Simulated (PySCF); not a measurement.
**MP2/ccECP-aug-cc-pVDZ (core potential) run of C2H4GaN (SMILES N=C=[CH][GaH2])**

Aim: the vertical ionisation energy of C2H4GaN at MP2/ccECP-aug-cc-pVDZ (core potential), from 2 runs. The job is set up through a Python script.

The results are computed with PySCF 2.14.0.

## (1) The system as given

C2H4GaN: 8 atoms, total charge 0, spin state singlet. As SMILES, `N=C=[CH][GaH2]`. The shape is that of a PBE0-D4/def2-TZVP optimisation.

Bond lengths: N1–C2 1.214 Å, C2–C3 1.309 Å, C3–Ga4 1.931 Å, N1–H5 1.014 Å, C3–H6 1.084 Å, Ga4–H7 1.565 Å, Ga4–H8 1.565 Å. Angles: N1–C2–C3 173.8°, C2–C3–Ga4 119.1°, C2–N1–H5 119.2°, C2–C3–H6 118.2°, Ga4–C3–H6 122.7°, C3–Ga4–H7 118.3°, C3–Ga4–H8 118.1°, H7–Ga4–H8 123.7°.

## (2) The energy at MP2/ccECP-aug-cc-pVDZ (core potential)

calc.py

```python
# N=C=[CH][GaH2]
from pyscf import gto, mp

mol = gto.M(
    atom=[
    ('N', (0.336900, 2.061700, -0.854600)),
    ('C', (0.365600, 1.114900, -0.096000)),
    ('C', (0.472300, 0.025700, 0.622800)),
    ('Ga', (-0.381300, -1.593600, 0.007200)),
    ('H', (-0.411400, 2.740600, -0.770200)),
    ('H', (1.040500, 0.073900, 1.545200)),
    ('H', (-0.231900, -2.886400, 0.876300)),
    ('H', (-1.190600, -1.536800, -1.330700)),
],
    max_memory=1860,
    verbose=3,
    ecp='ccecp',
    spin=0,
    charge=0,
    basis='ccecp-aug-cc-pvdz',
)

myscf = mol.RHF()
myscf.conv_tol = 1e-10
myscf.kernel()
if not myscf.converged:
    myscf = myscf.newton().run(myscf.mo_coeff, myscf.mo_occ)

pt = mp.MP2(myscf).run()
e_tot = pt.e_tot
print('E = %.10f Eh' % e_tot)
```

On the command line:

```console
$ OMP_NUM_THREADS=1 python calc.py
```

The log of the run:

```text
converged SCF energy = -25.0089689585148
E(RMP2) = -25.5025790426134  E_corr = -0.49361008409863
E(SCS-RMP2) = -25.5000477506937  E_corr = -0.491078792178938
E = -25.5025790426 Eh
```

It took 11 s on 1 thread of Arm Neoverse V1, shared host; peak memory 0.42 GiB.

## (3) The doublet cation, same level

geometry.xyz

```xyz
8
C2H4GaN
N      0.336900     2.061700    -0.854600
C      0.365600     1.114900    -0.096000
C      0.472300     0.025700     0.622800
Ga    -0.381300    -1.593600     0.007200
H     -0.411400     2.740600    -0.770200
H      1.040500     0.073900     1.545200
H     -0.231900    -2.886400     0.876300
H     -1.190600    -1.536800    -1.330700
```

job.py

```python
from pyscf import gto, scf, mp

mol = gto.M(
    atom='geometry.xyz',
    spin=1,
    verbose=3,
    max_memory=1860,
    ecp='ccecp',
    basis='ccecp-aug-cc-pvdz',
    charge=1,
)

calc0 = scf.UHF(mol)
calc0.conv_tol = 1e-10
calc0.kernel()
if not calc0.converged:
    calc0 = calc0.newton().run(calc0.mo_coeff, calc0.mo_occ)

pt = mp.MP2(calc0).run()
etot = pt.e_tot
print(f'total energy: {etot:.8f} hartree')
```

On the command line:

```console
$ OMP_NUM_THREADS=1 python job.py
```

The log of the run:

```text
converged SCF energy = -24.7126692654737  <S^2> = 0.8963711  2S+1 = 2.1413744
E(UMP2) = -25.1579212684546  E_corr = -0.445252002980953
E(SCS-UMP2) = -25.156004676574  E_corr = -0.443335411100268
total energy: -25.15792127 hartree
```

Wall time 19 s (1 thread of Arm Neoverse V1, shared host); peak memory 0.43 GiB.

## (4) What came out

At MP2/ccECP-aug-cc-pVDZ (core potential):

| quantity | value |
| --- | --- |
| singlet C2H4GaN: total energy | -25.50258 Eh |
| singlet C2H4GaN: dipole moment (Hartree–Fock density) | 1.51 D |
| singlet C2H4GaN: HOMO energy (Hartree–Fock orbitals) | -9.64 eV |
| singlet C2H4GaN: LUMO energy (Hartree–Fock orbitals) | 0.74 eV |
| singlet C2H4GaN: HOMO–LUMO gap (Hartree–Fock orbitals) | 10.38 eV |
| singlet C2H4GaN: correlation energy | -493.6 mEh |
| doublet cation: total energy | -25.15792 Eh |
| doublet cation: HOMO energy (Hartree–Fock orbitals) (highest over α and β) | -16.15 eV |
| doublet cation: LUMO energy (Hartree–Fock orbitals) (lowest over α and β) | -6.66 eV |
| doublet cation: correlation energy | -445.3 mEh |
| doublet cation: ⟨S²⟩ of the reference determinant | 0.896 |
| vertical ionisation energy (to the doublet cation) | 9.379 eV |

What this shows: The vertical ionisation energy comes to 9.38 eV (216 kcal/mol). ⟨S²⟩ (doublet cation) is 0.90 where a pure doublet has 0.75: the reference is spin-contaminated.
